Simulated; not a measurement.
**An As vacancy in zincblende AlAs, 63 atoms, charge +3**

Wanted: path and barrier of the jump (PBEsol and HSE06).

Program: an electronic-structure code, PAW, plane waves. These are calculated values, not measurements.

## Step 1: Starting point

63 atoms (32 Al, 31 As); a = 11.348 Å, b = 11.348 Å, c = 11.348 Å, α = 90.00°, β = 90.00°, γ = 90.00°. All atoms were shaken off their sites by about 0.02 Å along each axis. Defect site 1: (0.625, 0.625, 0.625).

Steps to follow: (2) PBEsol relaxation at the single k point (¼, ¼, ¼), on 1 × NVIDIA GB200 with 8 threads of Arm Neoverse-V2; (3) HSE06 single point at the single k point (¼, ¼, ¼), on 1 × NVIDIA GB200 with 8 threads of Arm Neoverse-V2; (4) PBEsol band at the single k point (¼, ¼, ¼), on 1 × NVIDIA GB200 with 8 threads of Arm Neoverse-V2; (5) HSE06 single point at the single k point (¼, ¼, ¼), on 1 × NVIDIA GB200 with 8 threads of Arm Neoverse-V2.

## Step 2: PBEsol relaxation in the fixed cell

in.yaml reads:

```yaml
crystal:
  lattice:
    - [11.348197, 0.000000, 0.000000]
    - [0.000000, 11.348197, 0.000000]
    - [0.000000, 0.000000, 11.348197]
  atoms:
    - { symbol: Al, position: [0.998157, 0.998078, 0.002166] }
    - { symbol: Al, position: [0.999428, 0.999710, 0.500861] }
    - { symbol: Al, position: [0.001172, 0.500695, 0.999546] }
    - { symbol: Al, position: [0.997648, 0.497384, 0.500000] }
    - { symbol: Al, position: [0.497966, 0.000070, 0.999359] }
    - { symbol: Al, position: [0.502747, 0.999624, 0.501791] }
    - { symbol: Al, position: [0.499759, 0.500505, 0.000512] }
    - { symbol: Al, position: [0.498060, 0.500625, 0.496750] }
    - { symbol: Al, position: [0.250361, 0.248591, 0.001153] }
    - { symbol: Al, position: [0.253585, 0.250236, 0.499116] }
    - { symbol: Al, position: [0.249809, 0.747267, 0.997394] }
    - { symbol: Al, position: [0.249906, 0.750120, 0.499401] }
    - { symbol: Al, position: [0.750837, 0.252663, 0.998107] }
    - { symbol: Al, position: [0.746609, 0.251485, 0.500931] }
    - { symbol: Al, position: [0.751390, 0.750889, 0.001206] }
    - { symbol: Al, position: [0.750736, 0.750360, 0.502628] }
    - { symbol: Al, position: [0.251001, 0.001781, 0.246616] }
    - { symbol: Al, position: [0.251386, 0.001644, 0.748111] }
    - { symbol: Al, position: [0.249521, 0.496709, 0.250011] }
    - { symbol: Al, position: [0.246370, 0.499484, 0.747734] }
    - { symbol: Al, position: [0.750530, 0.002045, 0.249400] }
    - { symbol: Al, position: [0.749705, 0.998857, 0.747840] }
    - { symbol: Al, position: [0.748405, 0.501049, 0.249094] }
    - { symbol: Al, position: [0.750233, 0.499299, 0.750154] }
    - { symbol: Al, position: [0.001228, 0.251336, 0.253439] }
    - { symbol: Al, position: [0.001229, 0.249579, 0.750725] }
    - { symbol: Al, position: [0.999556, 0.750219, 0.251761] }
    - { symbol: Al, position: [0.004345, 0.748879, 0.746805] }
    - { symbol: Al, position: [0.499275, 0.250943, 0.250584] }
    - { symbol: Al, position: [0.500582, 0.247927, 0.751889] }
    - { symbol: Al, position: [0.500488, 0.751065, 0.249648] }
    - { symbol: Al, position: [0.502616, 0.751674, 0.751054] }
    - { symbol: As, position: [0.124618, 0.126920, 0.122906] }
    - { symbol: As, position: [0.127290, 0.123283, 0.623677] }
    - { symbol: As, position: [0.124566, 0.625432, 0.123927] }
    - { symbol: As, position: [0.124170, 0.623840, 0.625650] }
    - { symbol: As, position: [0.622132, 0.125277, 0.128318] }
    - { symbol: As, position: [0.623730, 0.121245, 0.623807] }
    - { symbol: As, position: [0.623924, 0.624313, 0.126885] }
    - { symbol: As, position: [0.375347, 0.372187, 0.125017] }
    - { symbol: As, position: [0.375970, 0.373816, 0.620511] }
    - { symbol: As, position: [0.374834, 0.872216, 0.127226] }
    - { symbol: As, position: [0.375348, 0.873144, 0.622983] }
    - { symbol: As, position: [0.876387, 0.375616, 0.124131] }
    - { symbol: As, position: [0.877963, 0.371506, 0.623980] }
    - { symbol: As, position: [0.872650, 0.874771, 0.124275] }
    - { symbol: As, position: [0.874614, 0.874055, 0.624367] }
    - { symbol: As, position: [0.376689, 0.125703, 0.374824] }
    - { symbol: As, position: [0.373821, 0.123339, 0.874019] }
    - { symbol: As, position: [0.372908, 0.624830, 0.374803] }
    - { symbol: As, position: [0.374178, 0.624573, 0.872881] }
    - { symbol: As, position: [0.875941, 0.123959, 0.378060] }
    - { symbol: As, position: [0.873283, 0.128071, 0.876599] }
    - { symbol: As, position: [0.877763, 0.624404, 0.375033] }
    - { symbol: As, position: [0.875560, 0.622242, 0.876009] }
    - { symbol: As, position: [0.126690, 0.373655, 0.371097] }
    - { symbol: As, position: [0.125928, 0.370875, 0.871209] }
    - { symbol: As, position: [0.124593, 0.875246, 0.375055] }
    - { symbol: As, position: [0.126743, 0.875282, 0.876457] }
    - { symbol: As, position: [0.621483, 0.374243, 0.375650] }
    - { symbol: As, position: [0.626136, 0.374340, 0.874932] }
    - { symbol: As, position: [0.625189, 0.872737, 0.376594] }
    - { symbol: As, position: [0.626843, 0.872736, 0.877626] }
  symmetry: { detect: false }
kpoints:
  mp_grid: { grid: [1, 1, 1], shift: [0.25, 0.25, 0.25] }
hamiltonian:
  xc: pbesol
total_charge: 3
scf:
  occupations: { method: fermi_dirac, width: 0.01 }
relax:
  f_tol: 0.03
  max_steps: 80
  escape_saddle: false
  adjacent_minimum: "off"
output:
  forces: true
  eigenvalues: true
  populations: true
  charged_corrections: { epsilon: 10.1 }
```

Run with:

```
$ dft run in.yaml --threads 8 --pin off --max-ram 118750MiB --runs-dir r --events-out ev --progress --plain --backend cuda --devices 0, --max-vram 170GiB
```

Output:

```text
Pseudopotentials: kind: paw
Functional definition: PBEsol
  exchange = pbesol_x
  correlation = pbesol_c
Crystal: 63 atoms, lattice volume = 1461.439 Å³
Basis set: ecut = 420 eV, 28425 PW (Γ), exchange–correlation on 160×160×160 points (8 copies of the dense FFT grid, shifted against one another)
Bands: 342, of which v1, the nominal top of the filled ones, is band 279 counted from 1 (278 counted from 0)
Symmetry: 1 space group operations
k-points: 1
Non-local potential: Al, projectors of the file, l = 0: 2, l = 1: 2, l = 2: 1
Non-local potential: As, projectors of the file, l = 0: 2, l = 1: 2, l = 2: 3, l = 3: 1
PAW form: soft (Blöchl's): semilocal exchange-correlation on the pseudo side does not see the compensation charge
PAW frozen core: Al, regenerated for the run's functional, and the local potential with it (the file was generated under x = pbe(κ = 0.804, μ = 0.2195149727645171), c = pbe(β = 0.06672455060314922))
PAW frozen core: As, regenerated for the run's functional, and the local potential with it (the file was generated under x = pbe(κ = 0.804, μ = 0.2195149727645171), c = pbe(β = 0.06672455060314922))
PAW one-centre angular grid: Al, 110 points (default); XC on 64 Gauss nodes
PAW one-centre angular grid: As, 590 points (default); XC on 64 Gauss nodes
Initial density: superposition of atomic densities (neutral atoms scaled as one to the charged cell's electrons: chi_scale 0, normalization atom), corrected by the library's trained network
Initial wavefunctions: pseudopotential atomic-orbital guess
Functional: x = pbesol(κ = 0.804, μ = 0.12345679012345678), c = pbesol(β = 0.046)
SCF iter   1: F=—  HF=-166033.652093 eV  |F-HF|=—  |Δ(HF+E_count)|=         —  Δρ=1.26e-2  dr2=1.03e1  ethr=1.77e-3  ⟨swp⟩=6.0  Hψ=1315  notcnv=0  defer=20
preconditioner: auto → Resta (q_TF=auto, 2.324 Å⁻¹)  ε∞=4.4  [insulator: Δε(μ)=0.613 eV  Ē_g=8.273 eV  σ=0.010 eV  W_gap=1.00  n_scr=304 (ndim 8)  ℏωp=15.3 eV  f_vac=0.004  D(μ)=0.00/eV (n_scr^D=0)  ε∞_Penn≈4.4]
SCF iter   2: F=—  HF=-166031.621508 eV  |F-HF|=—  |Δ(HF+E_count)|=    2.03e0  Δρ=5.80e-3  dr2=1.09e0  ethr=1.77e-3  ⟨swp⟩=3.0  Hψ=403  notcnv=0  defer=59
SCF iter   3: F=—  HF=-166031.487548 eV  |F-HF|=—  |Δ(HF+E_count)|=   1.34e-1  Δρ=4.93e-3  dr2=1.73e0  ethr=1.95e-4  ⟨swp⟩=3.0  Hψ=354  notcnv=0  defer=59
SCF iter   4: F=—  HF=-166031.539378 eV  |F-HF|=—  |Δ(HF+E_count)|=   5.18e-2  Δρ=2.92e-3  dr2=1.02e0  ethr=1.95e-4  ⟨swp⟩=4.0  Hψ=385  notcnv=0  defer=59
SCF iter   5: F=—  HF=-166031.459759 eV  |F-HF|=—  |Δ(HF+E_count)|=   7.96e-2  Δρ=2.35e-3  dr2=6.52e-1  ethr=1.83e-4  ⟨swp⟩=3.0  Hψ=402  notcnv=0  defer=56
SCF iter   6: F=—  HF=-166031.387835 eV  |F-HF|=—  |Δ(HF+E_count)|=   7.19e-2  Δρ=1.67e-3  dr2=3.31e-1  ethr=1.17e-4  ⟨swp⟩=2.0  Hψ=294  notcnv=0  defer=56
SCF iter   7: F=—  HF=-166031.348854 eV  |F-HF|=—  |Δ(HF+E_count)|=   3.90e-2  Δρ=2.39e-4  dr2=2.62e-3  ethr=5.93e-5  ⟨swp⟩=3.0  Hψ=327  notcnv=0  defer=56
SCF iter   8: F=—  HF=-166031.348949 eV  |F-HF|=—  |Δ(HF+E_count)|=   9.58e-5  Δρ=1.08e-4  dr2=1.09e-3  ethr=4.70e-7  ⟨swp⟩=2.0  Hψ=625  notcnv=0  defer=56
SCF iter   9: F=—  HF=-166031.348907 eV  |F-HF|=—  |Δ(HF+E_count)|=   4.27e-5  Δρ=2.54e-5  dr2=3.16e-5  ethr=1.94e-7  ⟨swp⟩=2.0  Hψ=287  notcnv=0  defer=56
SCF iter  10: F=-166031.348902 eV  HF=-166031.348906 eV  |F-HF|=4.20e-6  |Δ(HF+E_count)|=   3.06e-7  Δρ=1.22e-5  dr2=6.94e-6  ethr=4.03e-9  ⟨swp⟩=13.0  Hψ=1600  notcnv=0
SCF 1 converged in 10 iterations: F = -166031.348902 eV  dr2 = 6.94e-6
relax step   1: F+E_penalty+E_count = -166031.34890228 eV  Δ(F+E_penalty+E_count) = +0.000e0 eV  max|allowed force component| = 7.593e-1 eV/Å  Δτ_max = 0.0000 Å  (10 SCF iters, dr2 threshold 2.25e-5 eV, accepted)
[... 12 lines left out ...]
relax step   2: F+E_penalty+E_count = -166031.79479579 eV  Δ(F+E_penalty+E_count) = -4.459e-1 eV  max|allowed force component| = 3.069e-1 eV/Å  Δτ_max = 0.0772 Å  (9 SCF iters, dr2 threshold 3.60e-5 eV, accepted)
[... 1 line left out ...]
relax step   3: F+E_penalty+E_count = -166032.34141472 eV  Δ(F+E_penalty+E_count) = -5.466e-1 eV  max|allowed force component| = 6.683e-1 eV/Å  Δτ_max = 0.1950 Å  (7 SCF iters, dr2 threshold 5.89e-6 eV, accepted)
[... 1 line left out ...]
relax step   4: F+E_penalty+E_count = -166032.82608580 eV  Δ(F+E_penalty+E_count) = -4.847e-1 eV  max|allowed force component| = 3.350e-1 eV/Å  Δτ_max = 0.2000 Å  (5 SCF iters, dr2 threshold 7.29e-5 eV, accepted)
[... 2 lines left out ...]
relax step   5: F+E_penalty+E_count = -166033.03263554 eV  Δ(F+E_penalty+E_count) = -2.065e-1 eV  max|allowed force component| = 9.626e-2 eV/Å  Δτ_max = 0.1949 Å  (8 SCF iters, dr2 threshold 2.82e-5 eV, accepted)
[... 9 lines left out ...]
relax step   6: F+E_penalty+E_count = -166033.03030221 eV  Δ(F+E_penalty+E_count) = +2.333e-3 eV  max|allowed force component| = 1.061e-1 eV/Å  Δτ_max = 0.0382 Å  (7 SCF iters, rejected (line search))
[... 9 lines left out ...]
relax step   7: F+E_penalty+E_count = -166033.03921849 eV  Δ(F+E_penalty+E_count) = -6.583e-3 eV  max|allowed force component| = 1.261e-2 eV/Å  Δτ_max = 0.0183 Å  (7 SCF iters, accepted)
SCF converged after 7 iterations
Free energy (F): -166033.039218 eV
Harris-Foulkes:  -166033.039218 eV  (|F-HF|=1.56e-7)
Internal energy: -166033.039218 eV  (E = F + TS)
E sigma→0 (E₀):  -166033.039218 eV
Fermi energy:    6.389811 eV
--- Per-component energies (eV) ---
  E_band       = -8480.135994
  E_kinetic    = 3915.615538
  E_local      = -68142.677543  (includes V_loc(G=0)·N_el)
  E_nonlocal   = -20377.238301
  E_hartree    = 36227.693932
  E_xc         = -3668.596440
  E_vxc        = -3350.831107  (∫ρ·V_xc dr)
  E_paw        = -70150.708123  (= ΣΔE_a)
  E_vpaw       = 7019.593520  (= ΣTr[D̂ρ^β])
  E_aug_tail   = 0.000150  (compensation charges beyond the density's cutoff)
  E_ewald      = -43867.700170
  E_core_change = 30.571738  (= ΣΔE_core)
  E_smearing   = -0.000000  (= −TS)
  E_closure    = -0.000000  (closes the sum)
  E_deformation_potential = 37.854234  (in the stress; not in F)
  Σ components = -166033.039218   (vs F -166033.039218, Δ=0.00e0)
--- Forces (eV/Å), atoms counted from 1 ---
  atom   1  Al    -0.00224706    -0.00060692     0.00345771
  atom   2  Al    -0.00018503     0.00160578     0.01169233
  atom   3  Al    -0.00068296     0.01131787     0.00088778
  atom   4  Al    -0.00268178     0.00029350     0.00323450
  atom   5  Al     0.01143672     0.00317933    -0.00069214
  atom   6  Al     0.00625845     0.00012506     0.00629948
  atom   7  Al     0.00465437     0.00113276     0.00038422
  atom   8  Al    -0.00517164    -0.00370745    -0.00806077
  atom   9  Al     0.00054321    -0.00110324    -0.00049268
  atom  10  Al    -0.00037718    -0.00003767     0.01199953
  atom  11  Al    -0.00275450    -0.00916728    -0.00188678
  atom  12  Al     0.00045371    -0.00186670     0.00276518
  atom  13  Al    -0.00832291     0.00261322    -0.00547425
  atom  14  Al    -0.00414221     0.00264631     0.00203200
  atom  15  Al    -0.00043041     0.00519302     0.00140191
  atom  16  Al    -0.00101264     0.00066091     0.00543464
  atom  17  Al     0.00033442    -0.00129364    -0.00283036
  atom  18  Al     0.00061240     0.00518094    -0.00947390
  atom  19  Al    -0.00256355     0.00827247    -0.00080693
  atom  20  Al    -0.00481174     0.00209784    -0.00328207
  atom  21  Al    -0.00762022     0.00046399    -0.00208299
  atom  22  Al    -0.00277597    -0.00342873    -0.00533368
  atom  23  Al    -0.00446815     0.00136236    -0.00176742
  atom  24  Al    -0.00278783     0.00392615    -0.00146821
  atom  25  Al     0.00099337     0.00220498     0.00196480
  atom  26  Al     0.00158374     0.00141775    -0.00804994
  atom  27  Al    -0.00027992    -0.00774937    -0.00087321
  atom  28  Al     0.00296932    -0.00042670    -0.00510949
  atom  29  Al     0.01130422     0.00066398    -0.00234125
  atom  30  Al     0.00296279    -0.00162076     0.00007831
  atom  31  Al     0.00131215    -0.00136536    -0.00202207
  atom  32  Al     0.00263319     0.00390130     0.00283227
  atom  33  As     0.00257803     0.00419307    -0.00242988
  atom  34  As     0.00103312    -0.00282730    -0.00125224
  atom  35  As    -0.00394225    -0.00010911    -0.00035042
  atom  36  As     0.00111288    -0.00018433     0.00428171
  atom  37  As    -0.00484781    -0.00391884     0.00355385
  atom  38  As    -0.00121819    -0.00331069    -0.00377476
  atom  39  As    -0.00146724    -0.00193102     0.00202881
  atom  40  As    -0.00292041    -0.00708486     0.00645620
  atom  41  As    -0.00015522    -0.00427434    -0.00861486
  atom  42  As    -0.00066341     0.00157827     0.00258688
  atom  43  As     0.00206551    -0.00222396    -0.00147129
  atom  44  As     0.00481033     0.00104705    -0.00642850
  atom  45  As     0.00453601     0.00172561    -0.00119564
  atom  46  As     0.00033205     0.00193043     0.00016897
  atom  47  As    -0.00276187    -0.00068697    -0.00224561
  atom  48  As    -0.00089369     0.00824889    -0.00385720
  atom  49  As    -0.00407156    -0.00371488     0.00108164
  atom  50  As    -0.00119808    -0.00350229     0.00169169
  atom  51  As    -0.00043179     0.00367915     0.00094205
  atom  52  As     0.00472075    -0.00716289     0.00150119
  atom  53  As     0.00124773     0.01261152     0.00608815
  atom  54  As     0.00592964    -0.00070763     0.00225335
  atom  55  As     0.00105504    -0.00362984     0.00508781
  atom  56  As     0.00376938    -0.00431769    -0.01134257
  atom  57  As    -0.00351428    -0.00556627    -0.00205837
  atom  58  As    -0.00338288     0.00048300    -0.00023340
  atom  59  As     0.00742387    -0.00160479     0.00589566
  atom  60  As    -0.00660589    -0.00341235     0.00285425
  atom  61  As     0.00289575     0.00249781     0.00084562
  atom  62  As    -0.00194415    -0.00007781     0.00363665
  atom  63  As     0.00176008    -0.00363606     0.00187928
  max |Σ_I F_I| component: 1.22e-5 eV/Å
--- Charged-cell corrections in eV (Makov–Payne, q = +3.000 e, ε = 10.100) ---
  F (periodic)     = -166033.039218  (uncorrected; the corrections below are reported, never added to it)
  E_corr1          = +1.604061  (monopole, q²α_M/2εL)
  F Makov-Payne    = -166031.435157  (F + E_corr1; no measured alignment; for a localised charge, not one spread in a band: unchecked)
--- Band table (eV) ---
  k-point 0: bands = [... 267 lower levels ..., "5.0049", "5.0356", "5.1015", "5.1584", "5.1589", "5.2137", "5.2143", "5.4691", "5.4695", "5.5217", "5.7522", "5.7527", "7.0203", "7.6754", "7.9350", "7.9355", "7.9933", "8.0845", "8.0854", "8.1980", "8.4881", "8.5267", "8.5276", "8.6985", ... 51 higher levels ...]
--- Relaxed structure (7 steps of the walk, 6 accepted, 0 SCFs on fresh bases) ---
  F+E_penalty+E_count = -166033.03921849 eV   max|allowed force component| = 1.261e-2 eV/Å
  atoms:
    - { symbol: Al, position: [1.0008550963948115, 1.0001299248927207, 0.0005249373956412654] }
    - { symbol: Al, position: [1.0017060673714406, 1.0011723998743634, 0.49870567002007515] }
[... 5 atoms left out ...]
    - { symbol: Al, position: [0.4703094780001622, 0.4696558111429128, 0.4700547618300779] }
[... 7 atoms left out ...]
    - { symbol: Al, position: [0.7797255242736973, 0.7791946474269613, 0.47110338319708095] }
[... 7 atoms left out ...]
    - { symbol: Al, position: [0.779649207516017, 0.4706940737704581, 0.7794958274984358] }
[... 7 atoms left out ...]
    - { symbol: Al, position: [0.47147431772075615, 0.7789616155245357, 0.7792081050244961] }
[... 10 atoms left out ...]
    - { symbol: As, position: [0.3725465759273819, 0.8763889708522207, 0.6205639136823518] }
[... 3 atoms left out ...]
    - { symbol: As, position: [0.8778926845679983, 0.8773532445672653, 0.6298916999878806] }
[... 3 atoms left out ...]
    - { symbol: As, position: [0.37267442775960424, 0.6202274513483735, 0.8766079297016505] }
[... 8 atoms left out ...]
    - { symbol: As, position: [0.628944975401038, 0.37209574466850076, 0.3723412468044545] }
[... 1 atom left out ...]
    - { symbol: As, position: [0.620888012369545, 0.8763872869685525, 0.3722616289883275] }
[... 1 atom left out; the next input holds them all, rounded ...]
--- Löwdin populations: 63 sites ---
  site symbol       q [e]
     0     Al      2.5647
     1     Al      2.5747
     2     Al      2.5747
     3     Al      2.5620
     4     Al      2.5745
     5     Al      2.5620
     6     Al      2.5620
     7     Al      2.4331
     8     Al      2.5654
     9     Al      2.5748
    10     Al      2.5826
    11     Al      2.5609
    12     Al      2.5826
    13     Al      2.5609
    14     Al      2.5604
    15     Al      2.4549
    16     Al      2.5653
    17     Al      2.5826
    18     Al      2.5748
    19     Al      2.5608
    20     Al      2.5827
    21     Al      2.5602
    22     Al      2.5608
    23     Al      2.4550
    24     Al      2.5654
    25     Al      2.5827
    26     Al      2.5827
    27     Al      2.5602
    28     Al      2.5748
    29     Al      2.5608
    30     Al      2.5608
    31     Al      2.4550
    32     As     15.3139
    33     As     15.2987
    34     As     15.2987
    35     As     15.3206
    36     As     15.2988
    37     As     15.3206
    38     As     15.3206
    39     As     15.3155
    40     As     15.3140
    41     As     15.3148
    42     As     15.3078
    43     As     15.3148
    44     As     15.3079
    45     As     15.3158
    46     As     15.3149
    47     As     15.3155
    48     As     15.3148
    49     As     15.3141
    50     As     15.3078
    51     As     15.3148
    52     As     15.3158
    53     As     15.3079
    54     As     15.3150
    55     As     15.3155
    56     As     15.3148
    57     As     15.3148
    58     As     15.3158
    59     As     15.3140
    60     As     15.3078
    61     As     15.3079
    62     As     15.3149
  spilling = 0.002826 (of n_electrons = 558.000000)
```

It took 6.9 s on 1 × NVIDIA GB200 with 8 threads of Arm Neoverse-V2, shared host; peak host memory 1.9 GiB.

Recorded steps of the relaxation:

| accepted step | energy change (eV) | largest force component (eV/Å) | SCF cycles |
| --- | --- | --- | --- |
| 1 | 0.000 | 0.759 | 10 |
| 2 | -0.446 | 0.307 | 9 |
| 3 | -0.992 | 0.668 | 7 |
| 4 | -1.477 | 0.335 | 5 |
| 5 | -1.684 | 0.096 | 8 |
| 6 | -1.690 | 0.013 | 7 |

Largest shifts, less the median shift:

| atom | shift (Å) | dx | dy | dz |
| --- | --- | --- | --- | --- |
| Al16 | 0.583 | 0.331 | 0.325 | -0.354 |
| Al24 | 0.577 | 0.335 | -0.327 | 0.336 |
| Al32 | 0.568 | -0.352 | 0.307 | 0.323 |
| Al8 | 0.560 | -0.313 | -0.354 | -0.300 |
| As41 | 0.106 | -0.036 | -0.021 | 0.097 |
| As60 | 0.097 | 0.086 | -0.027 | -0.034 |
| As55 | 0.088 | 0.027 | 0.081 | 0.020 |
| As47 | 0.084 | 0.039 | 0.035 | 0.066 |

Distances from the vacant site:

| atom | before (Å) | after (Å) | own shift (Å) |
| --- | --- | --- | --- |
| Al32 | 2.458 | 3.025 | 0.568 |
| Al16 | 2.447 | 3.032 | 0.586 |
| Al24 | 2.464 | 3.036 | 0.572 |
| Al8 | 2.487 | 3.046 | 0.561 |

Top filled level 5.753 eV, lowest empty level 7.020 eV: 1.27 eV apart at the single k point (¼, ¼, ¼).

(Part 1 of 2 ends here.)
